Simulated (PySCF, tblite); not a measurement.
# C₇H₈AlBr: geometry, infrared bands and NMR shifts

Aim: predict the infrared bands and NMR shifts of C₇H₈AlBr (`C#CC1=[C]([AlH][Br])CCC1`).

The runs use tblite 0.8.0 and PySCF 2.14.0, with density-fitted response routines of our own; the level of theory stands in each step. All values are computed, except where a source is named. Atoms are numbered from 0 throughout.

## Step 1: Starting geometry

17 atoms, charge 0, multiplicity 1; geometry from: force field or distance geometry start.

Bonds of the start (Å): C0–C1 1.22, C1–C2 1.45, C2–C3 1.29, C3–Al4 1.98, Al4–Br5 2.39, C3–C6 1.48, C6–C7 1.49, C7–C8 1.50, C8–C2 1.49, C0–H9 1.05, Al4–H10 1.59, C6–H11 1.12, C6–H12 1.12, C7–H13 1.12, C7–H14 1.11, C8–H15 1.10, C8–H16 1.13.

## Step 2: Relaxing the molecule with GFN2-xTB

The job: settings as JSON, then the geometry in Å.

```
{"job": {"kind": "relax", "xc": "GFN2-xTB", "basis": "xTB"}, "charge": 0, "multiplicity": 1}
C      1.455000     2.978900     0.159900
C      0.781100     1.969000     0.075400
C     -0.014400     0.759500     0.001400
C      0.478400    -0.425400     0.160900
Al     2.360800    -0.883800     0.575500
Br     3.816500    -1.191100    -1.292500
C     -0.577600    -1.445500     0.018500
C     -1.861800    -0.759400    -0.316500
C     -1.476200     0.693800    -0.284400
H      2.028300     3.861800     0.217500
H      2.628600    -1.720700     1.898400
H     -0.327700    -2.208900    -0.755800
H     -0.673100    -1.966500     1.010800
H     -2.629900    -0.969000     0.469400
H     -2.260400    -1.072700    -1.308200
H     -1.748700     1.191200    -1.230200
H     -1.985800     1.200900     0.590100
```

Run with:

```bash
$ OMP_NUM_THREADS=1 python probes_run.py task.json out
```

One launch serves the whole session: the jobs run in the order shown.

Log:

```text
step      E/eV     max force
  0    -657.80141    3.704
  1    -658.08591    2.114
  2    -658.16960    2.772
  3    -658.24547    1.949
  4    -658.31430    0.623
  5    -658.35278    0.635
  6    -658.37973    0.472
  7    -658.39748    0.413
  8    -658.40727    0.251
  9    -658.41409    0.243
 10    -658.41879    0.214
 11    -658.42191    0.166
 12    -658.42442    0.154
 13    -658.42773    0.218
 14    -658.43222    0.251
 15    -658.43739    0.208
 16    -658.44227    0.196
 17    -658.44621    0.174
 18    -658.44892    0.128
 19    -658.45089    0.116
 20    -658.45283    0.101
 21    -658.45512    0.150
 22    -658.45762    0.194
 23    -658.45960    0.142
 24    -658.46084    0.090
 25    -658.46186    0.103
 26    -658.46334    0.125
 27    -658.46550    0.158
 28    -658.46798    0.168
 29    -658.47027    0.135
 30    -658.47244    0.123
 31    -658.47500    0.197
 32    -658.47783    0.190
 33    -658.48022    0.122
 34    -658.48200    0.108
 35    -658.48376    0.142
 36    -658.48609    0.204
 37    -658.48878    0.191
 38    -658.49108    0.114
 39    -658.49274    0.085
 40    -658.49421    0.109
 41    -658.49601    0.131
 42    -658.49835    0.132
 43    -658.50126    0.142
 44    -658.50485    0.164
 45    -658.50940    0.235
 46    -658.51472    0.266
 47    -658.51982    0.176
 48    -658.52336    0.191
 49    -658.52595    0.290
 50    -658.53041    0.207
 51    -658.53744    0.139
 52    -658.54384    0.187
 53    -658.55379    0.270
 54    -658.56170    0.345
 55    -658.56867    0.295
 56    -658.57349    0.267
 57    -658.57632    0.152
 58    -658.57965    0.128
 59    -658.58309    0.135
 60    -658.58586    0.149
 61    -658.58858    0.156
 62    -658.59084    0.099
 63    -658.59318    0.097
 64    -658.59585    0.098
 65    -658.59790    0.126
 66    -658.59933    0.079
 67    -658.60056    0.096
 68    -658.60221    0.089
 69    -658.60423    0.095
 70    -658.60655    0.173
 71    -658.60901    0.152
 72    -658.61232    0.161
 73    -658.61553    0.159
 74    -658.61902    0.153
 75    -658.62280    0.278
 76    -658.62926    0.440
 77    -658.63549    0.387
 78    -658.64103    0.272
 79    -658.64487    0.164
 80    -658.64719    0.115
 81    -658.64838    0.090
 82    -658.64960    0.098
 83    -658.65028    0.092
 84    -658.65071    0.070
 85    -658.65130    0.060
 86    -658.65181    0.051
 87    -658.65222    0.041
 88    -658.65250    0.036
 89    -658.65269    0.028
 90    -658.65281    0.026
 91    -658.65291    0.022
 92    -658.65303    0.022
 93    -658.65316    0.023
 94    -658.65327    0.025
 95    -658.65335    0.025
 96    -658.65342    0.022
 97    -658.65350    0.018
 98    -658.65362    0.024
 99    -658.65377    0.046
100    -658.65395    0.056
101    -658.65415    0.052
102    -658.65437    0.035
103    -658.65458    0.034
104    -658.65475    0.025
105    -658.65485    0.023
106    -658.65492    0.016
107    -658.65499    0.014
108    -658.65504    0.019
109    -658.65508    0.021
110    -658.65510    0.012
111    -658.65512    0.011
112    -658.65515    0.013
113    -658.65518    0.014
114    -658.65522    0.014
115    -658.65526    0.013
116    -658.65529    0.017
117    -658.65533    0.020
118    -658.65538    0.022
119    -658.65546    0.026
120    -658.65556    0.028
121    -658.65568    0.041
122    -658.65581    0.050
123    -658.65591    0.040
124    -658.65598    0.021
125    -658.65602    0.014
126    -658.65605    0.012
127    -658.65609    0.016
128    -658.65616    0.025
129    -658.65623    0.021
130    -658.65628    0.026
131    -658.65631    0.027
132    -658.65633    0.022
133    -658.65635    0.010
134    -658.65636    0.009
```

Relaxation path: (not every step is listed)

```tsv
step	energy from step 0 (eV)	largest force (eV/Å)
0	0.0000	3.7041
1	-0.2845	2.1139
2	-0.3682	2.7720
3	-0.4441	1.9486
4	-0.5129	0.6231
5	-0.5514	0.6350
6	-0.5783	0.4716
7	-0.5961	0.4130
8	-0.6059	0.2506
20	-0.6514	0.1015
32	-0.6764	0.1896
44	-0.7034	0.1643
56	-0.7721	0.2672
68	-0.8008	0.0888
80	-0.8458	0.1145
92	-0.8516	0.0217
104	-0.8533	0.0249
116	-0.8539	0.0171
128	-0.8547	0.0248
129	-0.8548	0.0209
130	-0.8549	0.0263
131	-0.8549	0.0272
132	-0.8549	0.0217
133	-0.8549	0.0103
134	-0.8549	0.0091
```

Close pairs (by a distance rule), those that changed most:

```tsv
bond	before (Å)	after (Å)	change (Å)
Al4–Br5	2.388	2.255	-0.133
C2–C3	1.293	1.363	+0.070
Al4–H10	1.588	1.529	-0.059
C6–C7	1.494	1.542	+0.048
C1–C2	1.450	1.404	-0.045
C8–H16	1.132	1.094	-0.038
C7–C8	1.504	1.538	+0.034
C3–C6	1.475	1.508	+0.033
```

The end geometry stands in the next job.

## Step 3: Harmonic vibrations with GFN2-xTB

The job: settings as JSON, then the geometry in Å.

```
{"job": {"kind": "ir", "xc": "GFN2-xTB", "basis": "xTB"}, "charge": 0, "multiplicity": 1}
C      1.896868     2.273108     0.186665
C      0.887766     1.597730     0.110411
C     -0.059378     0.563467     0.038719
C      0.387014    -0.721730     0.126477
Al     2.319751    -0.342878     0.400467
Br     3.824029    -0.480167    -1.273567
C     -0.805398    -1.640929     0.046836
C     -1.962252    -0.747529    -0.444527
C     -1.545118     0.694661    -0.110413
H      2.601721     3.055788     0.220337
H      2.869449    -0.281776     1.826206
H     -0.626216    -2.487227    -0.617217
H     -1.008447    -2.043483     1.043793
H     -2.910975    -1.016834     0.016475
H     -2.067369    -0.853417    -1.525381
H     -1.826297     1.406552    -0.888069
H     -1.982146     1.036694     0.832879
```

Log:

```text
mode    cm-1     km/mol
  1      39.4      2.02
  2      66.7      3.35
  3      90.7      7.07
  4     108.0      0.69
  5     123.9      1.71
  6     187.3      7.59
  7     199.6     18.82
  8     318.8      6.13
  9     349.3     22.98
 10     433.7     60.37
 11     447.2     68.88
 12     461.1     10.56
 13     486.2     21.94
 14     548.8      9.16
 15     599.0    207.09
 16     612.5    149.97
 17     680.7      5.86
 18     683.4    120.82
 19     830.9      3.02
 20     872.2      0.23
 21     915.6      0.37
 22     973.8      0.24
 23    1017.1      0.00
 24    1060.9      3.61
 25    1104.8      3.06
 26    1128.3     33.09
 27    1178.5      1.45
 28    1186.0      1.19
 29    1233.0      6.06
 30    1282.3      0.60
 31    1298.1      1.46
 32    1319.4      1.85
 33    1457.7     12.53
 34    1466.0      2.48
 35    1490.8      7.30
 36    1510.4     41.20
 37    1859.7    268.84
 38    2136.8     50.92
 39    2939.8     26.39
 40    2941.3     15.78
 41    2982.0     12.15
 42    2989.0     43.47
 43    2994.8     49.34
 44    3014.9     51.92
 45    3333.7     42.25
```

The strongest bands and the atoms that carry them (share of the mass-weighted mode):

```tsv
cm⁻¹	km/mol	atoms
434	60.4	H10 38 %, C1 28 %
447	68.9	H10 43 %, C1 13 %, Al4 11 %
599	207.1	H10 45 %, H9 24 %, Al4 14 %
612	150.0	H9 51 %, H10 19 %
683	120.8	H9 55 %
1860	268.8	H10 96 %
2137	50.9	C1 59 %, C0 32 %
3015	51.9	H13 87 %
```

## Step 4: Shielding tensors: PBE0/pcSseg-1

The job, as its differences from that of step 3:

```diff
@@ -1,2 +1,2 @@
-{"job": {"kind": "ir", "xc": "GFN2-xTB", "basis": "xTB"}, "charge": 0, "multiplicity": 1}
+{"job": {"kind": "nmr", "xc": "PBE0", "basis": "pcSseg-1"}, "charge": 0, "multiplicity": 1}
 C      1.896868     2.273108     0.186665
```

Method: GIAO PBE0/pcSseg-1 NMR shielding, non-relativistic, gas phase.

Log:

```text
coarse grid: 69720 points
cycle   1  E = -3087.0150838660  dE =  7.553e-02  |g| = 7.706e-01  |ddm| = 4.126e+00
cycle   2  E = -3087.0045539433  dE =  1.053e-02  |g| = 5.428e-01  |ddm| = 9.927e-01
cycle   3  E = -3087.0435147915  dE = -3.896e-02  |g| = 3.017e-01  |ddm| = 8.190e-01
cycle   4  E = -3087.0670589387  dE = -2.354e-02  |g| = 7.893e-02  |ddm| = 3.597e-01
cycle   5  E = -3087.0685666400  dE = -1.508e-03  |g| = 2.400e-02  |ddm| = 9.297e-02
cycle   6  E = -3087.0686774069  dE = -1.108e-04  |g| = 1.005e-02  |ddm| = 2.432e-02
cycle   7  E = -3087.0687019346  dE = -2.453e-05  |g| = 2.759e-03  |ddm| = 1.218e-02
cycle   8  E = -3087.0687036419  dE = -1.707e-06  |g| = 6.623e-04  |ddm| = 3.403e-03
final grid: 146400 points
cycle   9  E = -3087.0687065894  dE =  3.124e-08  |g| = 9.064e-04  |ddm| = 3.164e-03
cycle  10  E = -3087.0687061416  dE =  4.478e-07  |g| = 1.576e-03  |ddm| = 2.468e-03
cycle  11  E = -3087.0687067862  dE = -6.446e-07  |g| = 3.149e-04  |ddm| = 1.613e-03
cycle  12  E = -3087.0687068114  dE = -2.512e-08  |g| = 2.800e-05  |ddm| = 2.822e-04
cycle  13  E = -3087.0687068115  dE = -1.783e-10  |g| = 8.208e-06  |ddm| = 3.778e-05
converged SCF energy = -3087.0687068115

GIAO shielding tensors (ppm)
atom      isotropic    diamagn.    paramagn.     s11        s22        s33       span
  0 C       91.314     263.933    -172.619     23.554     57.823    192.565    169.011
  1 C       89.441     254.469    -165.028     -7.532      2.490    273.366    280.899
  2 C       45.544     267.689    -222.145    -71.286     78.582    129.335    200.621
  3 C      -11.915     252.966    -264.880   -159.444    -32.882    156.582    316.026
  4 Al     406.480     794.407    -387.926    384.571    398.462    436.408     51.837
  5 Br    2694.513    3124.794    -430.281   2473.685   2732.965   2876.889    403.204
  6 C      142.684     247.793    -105.109    113.662    147.417    166.971     53.309
  7 C      157.994     247.911     -89.917    127.003    171.806    175.173     48.170
  8 C      147.473     243.419     -95.946    117.326    152.844    172.250     54.923
  9 H       28.149      33.361      -5.212     23.448     25.367     35.632     12.184
 10 H       26.870      28.342      -1.472     23.079     24.602     32.929      9.850
 11 H       28.627      28.875      -0.248     23.905     27.804     34.171     10.267
 12 H       28.815      28.946      -0.131     24.179     27.452     34.813     10.634
 13 H       29.539      28.693       0.847     24.924     27.402     36.292     11.367
 14 H       29.682      29.738      -0.056     24.777     27.902     36.368     11.591
 15 H       29.093      29.162      -0.070     24.501     28.045     34.732     10.231
 16 H       29.016      28.834       0.182     24.255     27.798     34.994     10.739
```

It took 3.3 min on 1 thread of Intel Xeon at 2.50GHz, shared host; peak memory 1.1 GiB.

Shifts follow as δ = σ(reference) − σ, with reference shieldings (ppm) from runs at the same level and on the same kind of geometry: ¹H TMS 31.72, ¹³C TMS 186.9, ²⁷Al AlH4- 490.0, ⁷⁹Br HBr 2622. The references are single molecules in the gas phase. Shifts against hydride references such as AlH4− lie on their own scale. Atoms listed in one row are averaged.

```tsv
atoms	environment	σ (ppm)	δ (ppm)
C3	fully substituted alkene carbon	-11.9	198.8
C2	fully substituted alkene carbon	45.5	141.4
C1	alkyne carbon	89.4	97.5
C0	terminal alkyne carbon	91.3	95.6
C6	allylic sp3 CH2	142.7	44.2
C8	allylic sp3 CH2	147.5	39.5
C7	sp3 CH2 in a ring	158.0	28.9
H10	hydrogen on an aluminium bonded to C, Br	26.87	4.85
H9	hydrogen on a terminal alkyne carbon	28.15	3.57
H11, H12	hydrogen on an allylic sp3 CH2	28.72	3.00
H15, H16	hydrogen on an allylic sp3 CH2	29.05	2.66
H13, H14	hydrogen on an sp3 CH2 in a ring	29.61	2.11
Al4	aluminium bonded to C, Br, H	406.5	83.5
Br5	bromine bonded to Al	2695	-72
```

Charges from the same density, by scheme (e):

```tsv
atoms	Mulliken	IAO	Hirshfeld	ESP fit
C0	-0.28	-0.22	-0.05	-0.38
C1	0.30	-0.02	-0.01	-0.01
C2	-0.48	-0.04	-0.01	0.09
C3	-0.31	-0.28	-0.12	-0.26
Al4	0.90	0.78	0.39	0.51
Br5	-0.41	-0.31	-0.21	-0.26
C6	-0.12	-0.26	-0.07	0.11
C7	-0.23	-0.26	-0.06	-0.34
C8	-0.06	-0.27	-0.07	0.03
```

Mayer bond orders: C0–C1 2.33, C1–C2 1.02, C2–C3 1.71, C3–Al4 0.80, Al4–Br5 0.95, C3–C6 1.01, C6–C7 1.04, C7–C8 1.02, C8–C2 1.02.

Ring of atoms C2, C3, C6, C7, C8: NICS(0) -2.7, NICS(1) -3.7, NICS(1)zz -3.5 ppm (means of both faces).

Orbitals, density, ELF and potential are computed afterwards from the orbital file.

Frontier orbitals at PBE0/pcSseg-1, with the share of their density that lies nearest to each atom:

```tsv
orbital	energy (eV)	lies on
HOMO	-7.13	C2, C3 about 25 % each; C0 19 %
LUMO	-1.32	C3 33 %; C0, C2 about 16 % each; C1 13 %
```

ELF in a plane through or near 10 of the atoms.

Ten even steps from '0' (0.00) to '9' (1.00):
```
0000000000000000000000000000
0000000000000000000000000000
0000000000000000000000000000
0000000001100000000000000000
0000687323420001320000000000
0002999857752014652000000000
0002999718864135563000000000
0000798258138586645234200000
0000036678477558497689820000
0000002567554233372799940000
0000000110126772284699830000
0000001105277518688445300000
0000012145679359215200000000
0000123203179755686200000000
0000122320057412787200000000
0000112221011000475100000000
0000011100000000121000000000
0000000000000000000000000000
0000000000000000000000000000
0000000000000000000000000000
```
The map spans 12.4 Å across and 9.3 Å up, centred on the molecule. Atoms in the plane (x, y in Å): C0 (-2.6, 1.4), C1 (-1.4, 1.1), C2 (-0.2, 0.5), C3 (-0.1, -0.8), Al4 (-2.0, -1.2), C6 (1.4, -1.2), C7 (2.1, 0.1), C8 (1.2, 1.2), H9 (-3.6, 1.8), H13 (3.1, 0.2).

On the surface of density 0.002 e/bohr³ the electrostatic potential runs from -0.84 V near Br5 to 1.85 V near H9.

## Step 5: What came out

```
                                                              quantity                                           value
                             strongest single infrared mode (GFN2-xTB)                           1860 cm⁻¹, 269 km/mol
                                          zero-point energy (GFN2-xTB)                                   75.7 kcal/mol
                                ¹³C shifts against TMS (PBE0/pcSseg-1)  198.8, 141.4, 97.5, 95.6, 44.2, 39.5, 28.9 ppm
¹H shifts against TMS (PBE0/pcSseg-1, means over atoms taken as alike)                4.85, 3.57, 3.00, 2.66, 2.11 ppm
                             ²⁷Al shifts against AlH4- (PBE0/pcSseg-1)                                        83.5 ppm
                               ⁷⁹Br shifts against HBr (PBE0/pcSseg-1)                                         -72 ppm
                                 surface potential, least and greatest                              -0.84 V and 1.85 V
```

Relaxing lowered the energy by 0.855 eV in 134 steps; the close pair that moved most is Al4–Br5, from 2.388 to 2.255 Å. No mode is imaginary among the 45: a minimum at this level. The strongest single mode, at 1860 cm⁻¹, moves mainly H10. Unscaled tight-binding wavenumbers are off by several per cent, some by more. Its intensities can rank the bands wrongly. At PBE0/pcSseg-1: The widest tensor belongs to Br5: span 403 ppm, with a paramagnetic part of -430 ppm. By nearest atom (PBE0/pcSseg-1), the HOMO sits on C2, C3 about 25 % each; C0 19 % and the LUMO on C3 33 %; C0, C2 about 16 % each. Spin-orbit coupling is left out, which matters for shieldings and couplings at and beside the heavy atoms.
